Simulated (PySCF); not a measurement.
# C6H15B (triethylborane): levels of theory compared

Wanted: a comparison of 3 runs (B3LYP/def2-SVP, M06-L/def2-SVP, PBE0/def2-SVP) of C6H15B (triethylborane). The job is set up through a Python script.

The calculation is run with PySCF 2.14.0.

**1. Starting point**

C6H15B: 22 atoms, total charge 0, spin state singlet. SMILES: `CCB(CC)CC`. The coordinates come from a PBE0-D4/def2-TZVP relaxation.

Some bond lengths: C1–C2 1.524 Å, C2–B3 1.572 Å, B3–C4 1.573 Å, C4–C5 1.522 Å, B3–C6 1.573 Å, C6–C7 1.538 Å, C1–H8 1.093 Å, C1–H9 1.093 Å, C1–H10 1.093 Å, C2–H11 1.106 Å, C2–H12 1.097 Å, C4–H13 1.104 Å, C4–H14 1.098 Å, C5–H15 1.093 Å, C5–H16 1.093 Å, C5–H17 1.093 Å. Some angles: C1–C2–B3 119.0°, C2–B3–C4 117.5°, C2–B3–C6 121.5°, C4–B3–C6 121.0°, B3–C4–C5 118.9°, B3–C6–C7 108.2°, C1–C2–H11 108.9°, C1–C2–H12 110.6°, B3–C2–H11 102.1°, B3–C2–H12 110.9°.

**2. The energy at B3LYP/def2-SVP (run 1)**

The input, job.py:

```python
from pyscf import gto, dft

system = gto.M(
    atom=[
    ('C', (-0.873420, -2.126590, -1.404660)),
    ('C', (-0.260370, -0.749010, -1.624670)),
    ('B', (0.212770, 0.082420, -0.377120)),
    ('C', (0.214940, 1.650390, -0.507380)),
    ('C', (1.018640, 2.469940, 0.492670)),
    ('C', (0.623380, -0.617940, 0.969640)),
    ('C', (-0.592860, -0.600330, 1.911370)),
    ('H', (-0.232820, -2.760730, -0.787180)),
    ('H', (-1.839780, -2.054050, -0.898660)),
    ('H', (-1.042210, -2.653110, -2.347400)),
    ('H', (0.678100, -0.861380, -2.198260)),
    ('H', (-0.897730, -0.143500, -2.280320)),
    ('H', (-0.852160, 1.923550, -0.438870)),
    ('H', (0.477270, 1.928370, -1.536770)),
    ('H', (0.905070, 3.544520, 0.327830)),
    ('H', (0.711400, 2.263920, 1.521200)),
    ('H', (2.086020, 2.242010, 0.426060)),
    ('H', (1.450860, -0.094440, 1.459600)),
    ('H', (0.939100, -1.655440, 0.823090)),
    ('H', (-1.442310, -1.136870, 1.480690)),
    ('H', (-0.360230, -1.072380, 2.868830)),
    ('H', (-0.923660, 0.420670, 2.120310)),
],
    max_memory=1860,
    verbose=3,
    spin=0,
    basis='def2-svp',
    charge=0,
)

calc0 = dft.RKS(system, xc='b3lyp')
calc0.conv_tol = 1e-10
calc0.grids.level = 5
calc0.kernel()
if not calc0.converged:
    calc0 = calc0.newton().run(calc0.mo_coeff, calc0.mo_occ)

e_final = calc0.e_tot
print('E(%s) = %.9f' % ('B3LYP', e_final))
```

Started as:

```console
$ OMP_NUM_THREADS=1 python job.py
```

Standard output:

```text
converged SCF energy = -262.348574200321
E(B3LYP) = -262.348574200
```

It took 3.2 min on 1 thread of Intel Xeon at 2.50GHz (Skylake/Cascade Lake), shared host; peak memory 1.5 GiB.

**3. The energy at M06-L/def2-SVP (run 2)**

The input, calc.py:

```python
# CCB(CC)CC
from pyscf import gto, dft

mol = gto.M(
    atom='''
C   -0.873420  -2.126590  -1.404660
C   -0.260370  -0.749010  -1.624670
B    0.212770   0.082420  -0.377120
C    0.214940   1.650390  -0.507380
C    1.018640   2.469940   0.492670
C    0.623380  -0.617940   0.969640
C   -0.592860  -0.600330   1.911370
H   -0.232820  -2.760730  -0.787180
H   -1.839780  -2.054050  -0.898660
H   -1.042210  -2.653110  -2.347400
H    0.678100  -0.861380  -2.198260
H   -0.897730  -0.143500  -2.280320
H   -0.852160   1.923550  -0.438870
H    0.477270   1.928370  -1.536770
H    0.905070   3.544520   0.327830
H    0.711400   2.263920   1.521200
H    2.086020   2.242010   0.426060
H    1.450860  -0.094440   1.459600
H    0.939100  -1.655440   0.823090
H   -1.442310  -1.136870   1.480690
H   -0.360230  -1.072380   2.868830
H   -0.923660   0.420670   2.120310
''',
    charge=0,
    verbose=3,
    max_memory=1860,
    basis='def2-svp',
)

calc0 = dft.RKS(mol, xc='m06-l')
calc0.conv_tol = 1e-10
calc0.grids.level = 5
calc0.kernel()
if not calc0.converged:
    calc0 = calc0.newton().run(calc0.mo_coeff, calc0.mo_occ)

e_final = calc0.e_tot
print('E(%s) = %.9f' % ('M06-L', e_final))
```

Started as:

```console
$ OMP_NUM_THREADS=1 python calc.py
```

Standard output:

```text
converged SCF energy = -262.307850367836
E(M06-L) = -262.307850368
```

Run time: 7.2 min. Hardware: 1 thread of Intel Xeon at 2.50GHz (Skylake/Cascade Lake), shared host; peak memory 1.6 GiB.

**4. A single-point energy at PBE0/def2-SVP (run 3)**

The input, job.py:

```python
# CCB(CC)CC
from pyscf import gto, dft

mol = gto.M(
    atom='''
C     -1.650525    -4.018673    -2.654423
C     -0.492028    -1.415424    -3.070181
B      0.402077     0.155751    -0.712654
C      0.406178     3.118785    -0.958809
C      1.924951     4.667510     0.931011
C      1.178017    -1.167737     1.832354
C     -1.120343    -1.134459     3.611966
H     -0.439966    -5.217024    -1.487555
H     -3.476680    -3.881592    -1.698221
H     -1.969491    -5.013651    -4.435943
H      1.281423    -1.627772    -4.154109
H     -1.696464    -0.271176    -4.309180
H     -1.610349     3.634983    -0.829344
H      0.901910     3.644091    -2.904074
H      1.710334     6.698172     0.619509
H      1.344351     4.278189     2.874651
H      3.942006     4.236785     0.805137
H      2.741728    -0.178466     2.758244
H      1.774642    -3.128328     1.555415
H     -2.725571    -2.148373     2.798099
H     -0.680736    -2.026505     5.421303
H     -1.745464     0.794951     4.006805
''',
    charge=0,
    max_memory=1860,
    unit='bohr',
    basis='def2-svp',
    verbose=3,
)

myscf = dft.RKS(mol)
myscf.xc = 'pbe0'
myscf.conv_tol = 1e-10
myscf.grids.level = 5
myscf.kernel()
if not myscf.converged:
    myscf = myscf.newton().run(myscf.mo_coeff, myscf.mo_occ)

e_tot = myscf.e_tot
print('E = %.10f Eh' % e_tot)
```

Started as:

```console
$ OMP_NUM_THREADS=1 python job.py
```

Standard output:

```text
converged SCF energy = -262.009088837419
E = -262.0090888374 Eh
```

Run time: 3.5 min. Hardware: 1 thread of Intel Xeon at 2.50GHz (Skylake/Cascade Lake), shared host; peak memory 1.5 GiB.

**5. All runs side by side**

```
run           level  energy (Eh)  dipole moment (D)  HOMO energy (eV)  LUMO energy (eV)  wall time
  1  B3LYP/def2-SVP  -262.348574               0.08             -7.60             -0.30    3.2 min
  2  M06-L/def2-SVP  -262.307850               0.10             -6.74             -0.48    7.2 min
  3   PBE0/def2-SVP  -262.009089               0.09             -7.81             -0.10    3.5 min
```

**6. Outcome**

```
            quantity          value
 run 3: total energy  -262.00909 Eh
run 3: dipole moment         0.09 D
  run 3: HOMO energy       -7.81 eV
  run 3: LUMO energy       -0.10 eV
run 3: HOMO–LUMO gap        7.71 eV
```

**Reading.** The dipole moment (its size) runs from 0.08 D (B3LYP/def2-SVP) to 0.10 D (M06-L/def2-SVP). The HOMO–LUMO gap runs from 6.26 eV (M06-L/def2-SVP) to 7.71 eV (PBE0/def2-SVP). Totals of different functionals can't be ranked against each other. All runs together took 14 min, the longest 7.2 min.
